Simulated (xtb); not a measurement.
# GFN2-xTB run of C3H9Ga (SMILES C[CH2][GaH][CH3])

Wanted: a structure relaxation of C3H9Ga. 

The results are computed with xtb 6.7.1.

5 further runs of the same task are left out: 1 that didn't finish, 4 set aside as unsound or not needed.

## 1. Starting point

The species is C3H9Ga (13 atoms), meant as a singlet with charge 0. SMILES: `C[CH2][GaH][CH3]`. The shape is that of a PBE0-D4/def2-TZVP optimisation. This is one conformer, not always the lowest. The run starts from this shape.

Bond lengths: C1–C2 1.524 Å, C2–Ga3 1.979 Å, Ga3–C4 1.972 Å, C1–H5 1.094 Å, C1–H6 1.095 Å, C1–H7 1.094 Å, C2–H8 1.097 Å, C2–H9 1.097 Å, Ga3–H10 1.581 Å, C4–H11 1.091 Å, C4–H12 1.094 Å, C4–H13 1.094 Å. Some angles: C1–C2–Ga3 115.8°, C2–Ga3–C4 121.8°, C1–C2–H8 110.8°, C1–C2–H9 110.8°, Ga3–C2–H8 107.1°, Ga3–C2–H9 107.1°, C2–C1–H5 111.7°, C2–C1–H6 112.1°, C2–C1–H7 111.7°, C2–Ga3–H10 119.2°.

## 2. A geometry optimisation at GFN2-xTB

The input, .CHRG:

```
0
```

The input, .UHF:

```
0
```

The input, input.xyz:

```xyz
13

C     -1.41510     1.06590     0.09590
C     -0.29420     0.79560     1.09190
Ga     1.08060    -0.50340     0.50880
C      0.99400    -1.38860    -1.25110
H     -1.96840     0.15460    -0.14740
H     -2.14050     1.79100     0.47830
H     -1.03060     1.46240    -0.84790
H      0.22820     1.72450     1.35130
H     -0.69920     0.43150     2.04400
H      2.28180    -0.84320     1.47830
H      0.12850    -1.07780    -1.83800
H      0.95580    -2.47430    -1.12360
H      1.89960    -1.17290    -1.82540
```

Started as:

```console
$ xtb input.xyz --gfn 2 --opt vtight -P 1 | tee input.out
```

The log of the run:

```text
* xtb version 6.7.1
[...]
          :  # basis functions                  31          :
[...]
          :  # electrons                        24          :
[...]
          :  Hamiltonian                  GFN2-xTB          :
[...]
          :  net charge                          0          :
          :  unpaired electrons                  0          :
[...]
   *** convergence criteria satisfied after 12 iterations ***
[...]
   *** GEOMETRY OPTIMIZATION CONVERGED AFTER 14 ITERATIONS ***
[...]
   *** convergence criteria satisfied after 3 iterations ***
[...]
         ::                     SUMMARY                     ::
         :::::::::::::::::::::::::::::::::::::::::::::::::::::
         :: total energy             -12.156531831151 Eh    ::
         :: gradient norm              0.000031361776 Eh/a0 ::
         :: HOMO-LUMO gap              4.583030907084 eV    ::
         ::.................................................::
         :: SCC energy               -12.312278873218 Eh    ::
         :: -> isotropic ES            0.013826324041 Eh    ::
         :: -> anisotropic ES          0.002828554009 Eh    ::
         :: -> anisotropic XC          0.005813345250 Eh    ::
         :: -> dispersion             -0.006081243140 Eh    ::
         :: repulsion energy           0.155747042067 Eh    ::
         :: add. restraining           0.000000000000 Eh    ::
         :: total charge               0.000000000000 e     ::
         :::::::::::::::::::::::::::::::::::::::::::::::::::::
[...]
        12        2.0000           -0.3777913             -10.2802 (HOMO)
        13                         -0.2093680              -5.6972 (LUMO)
[...]
     #   Z          covCN         q      C6AA      α(0)
     1   6 C        3.766    -0.091    22.276     6.727
     2   6 C        3.670    -0.113    22.934     6.865
     3  31 Ga       2.607     0.079   216.749    33.016
     4   6 C        3.626    -0.167    24.246     7.094
     5   1 H        0.924     0.044     2.401     2.423
     6   1 H        0.924     0.034     2.533     2.489
     7   1 H        0.924     0.044     2.401     2.423
     8   1 H        0.924     0.049     2.338     2.391
     9   1 H        0.924     0.049     2.338     2.391
    10   1 H        0.887    -0.108     5.874     3.793
    11   1 H        0.924     0.063     2.168     2.303
    12   1 H        0.924     0.060     2.203     2.321
    13   1 H        0.924     0.060     2.202     2.321
[...]
     #   Z sym  total        # sym  WBO       # sym  WBO       # sym  WBO
 ---------------------------------------------------------------------------
     1   6 C    3.998 --     2 C    1.004     6 H    0.982     7 H    0.971
                             5 H    0.971
     2   6 C    3.968 --     1 C    1.004     9 H    0.930     8 H    0.930
                             3 Ga   0.867     4 C    0.128    10 H    0.106
     3  31 Ga   2.991 --     4 C    0.935     2 C    0.867    10 H    0.771
     4   6 C    3.962 --     3 Ga   0.935    12 H    0.930    13 H    0.930
                            11 H    0.929     2 C    0.128    10 H    0.103
     5   1 H    0.998 --     1 C    0.971
     6   1 H    0.999 --     1 C    0.982
     7   1 H    0.998 --     1 C    0.971
     8   1 H    0.998 --     2 C    0.930
     9   1 H    0.998 --     2 C    0.930
    10   1 H    0.988 --     3 Ga   0.771     2 C    0.106     4 C    0.103
[...]
molecular dipole:
                 x           y           z       tot (Debye)
 q only:       -0.405       0.086      -0.380
   full:       -0.474       0.111      -0.426       1.642
molecular quadrupole (traceless):
[...]
          | TOTAL ENERGY              -12.156531831151 Eh   |
          | GRADIENT NORM               0.000031361776 Eh/α |
          | HOMO-LUMO GAP               4.583030907084 eV   |
           -------------------------------------------------
[...]
```

Standard error:

```text
normal termination of xtb
```

It also wrote xtbopt.xyz:

```text
13
 energy: -12.156531831151 gnorm: 0.000031361776 xtb: 6.7.1
C           -1.42599488936505        1.09067719674450        0.12793666672653
C           -0.32317159701452        0.85588002479290        1.16455217702694
Ga           1.05871184093973       -0.50368488233431        0.48013964255343
C            1.03606695053117       -1.45530252827812       -1.31860025849719
H           -1.94568504613179        0.15746920258561       -0.09811974204906
H           -2.16329823770607        1.81083365639204        0.48464302452266
H           -1.00281785334760        1.47214076856198       -0.80343461189420
H            0.17152989898965        1.80593657831973        1.40342130290731
H           -0.76514272329826        0.50088159340184        2.10425111824377
H            2.27533202713761       -0.84349881269925        1.47095618719707
H            0.17149108702349       -1.15135794899741       -1.91634439378542
H            0.99375601995605       -2.54081622116925       -1.19044130814367
H            1.93972252228563       -1.23385862732027       -1.89385980480816
```

Wall time 0.12 s (1 thread of Intel Xeon at 2.70GHz, shared host).

Step by step:

| step | energy from the first frame kept (eV) |
| --- | --- |
| 0 | 0.0000 |
| 1 | -0.0807 |
| 2 | -0.0944 |
| 3 | -0.0959 |
| 4 | -0.0962 |
| 5 | -0.0962 |
| 6 | -0.0963 |
| 7 | -0.0963 |
| 8 | -0.0963 |
| 9 | -0.0963 |
| 10 | -0.0963 |
| 11 | -0.0963 |
| 12 | -0.0963 |
| 13 | -0.0963 |

After the run. Bond lengths: C1–C2 1.532 Å, C2–Ga3 2.056 Å, Ga3–C4 2.035 Å, C1–H5 1.092 Å, C1–H6 1.091 Å, C1–H7 1.092 Å, C2–H8 1.097 Å, C2–H9 1.097 Å, Ga3–H10 1.605 Å, C4–H11 1.094 Å, C4–H12 1.094 Å, C4–H13 1.094 Å. Some angles: C1–C2–Ga3 111.1°, C2–Ga3–C4 126.6°, C1–C2–H8 109.8°, C1–C2–H9 109.8°, Ga3–C2–H8 110.0°, Ga3–C2–H9 110.0°, C2–C1–H5 110.6°, C2–C1–H6 111.5°, C2–C1–H7 110.6°, C2–Ga3–H10 116.4°.

## 3. What came out

At GFN2-xTB:

```
                      quantity          value
       total energy at the end   -12.15653 Eh
                 dipole moment         1.64 D
                   HOMO energy      -10.28 eV
                   LUMO energy       -5.70 eV
                 HOMO–LUMO gap        4.58 eV
             dispersion energy  -15.97 kJ/mol
mean polarisability (D4 model)     76.6 bohr³
```

**Reading.** At the final geometry: Bond lengths: C1–C2 1.532 Å, C2–Ga3 2.056 Å, Ga3–C4 2.035 Å, C1–H5 1.092 Å, C1–H6 1.091 Å, C1–H7 1.092 Å, C2–H8 1.097 Å, C2–H9 1.097 Å, Ga3–H10 1.605 Å, C4–H11 1.094 Å, C4–H12 1.094 Å, C4–H13 1.094 Å. Some angles: C1–C2–Ga3 111.1°, C2–Ga3–C4 126.6°, C1–C2–H8 109.8°, C1–C2–H9 109.8°, Ga3–C2–H8 110.0°, Ga3–C2–H9 110.0°, C2–C1–H5 110.6°, C2–C1–H6 111.5°, C2–C1–H7 110.6°, C2–Ga3–H10 116.4°. The optimisation took 14 steps and changed the energy by -0.096 eV.
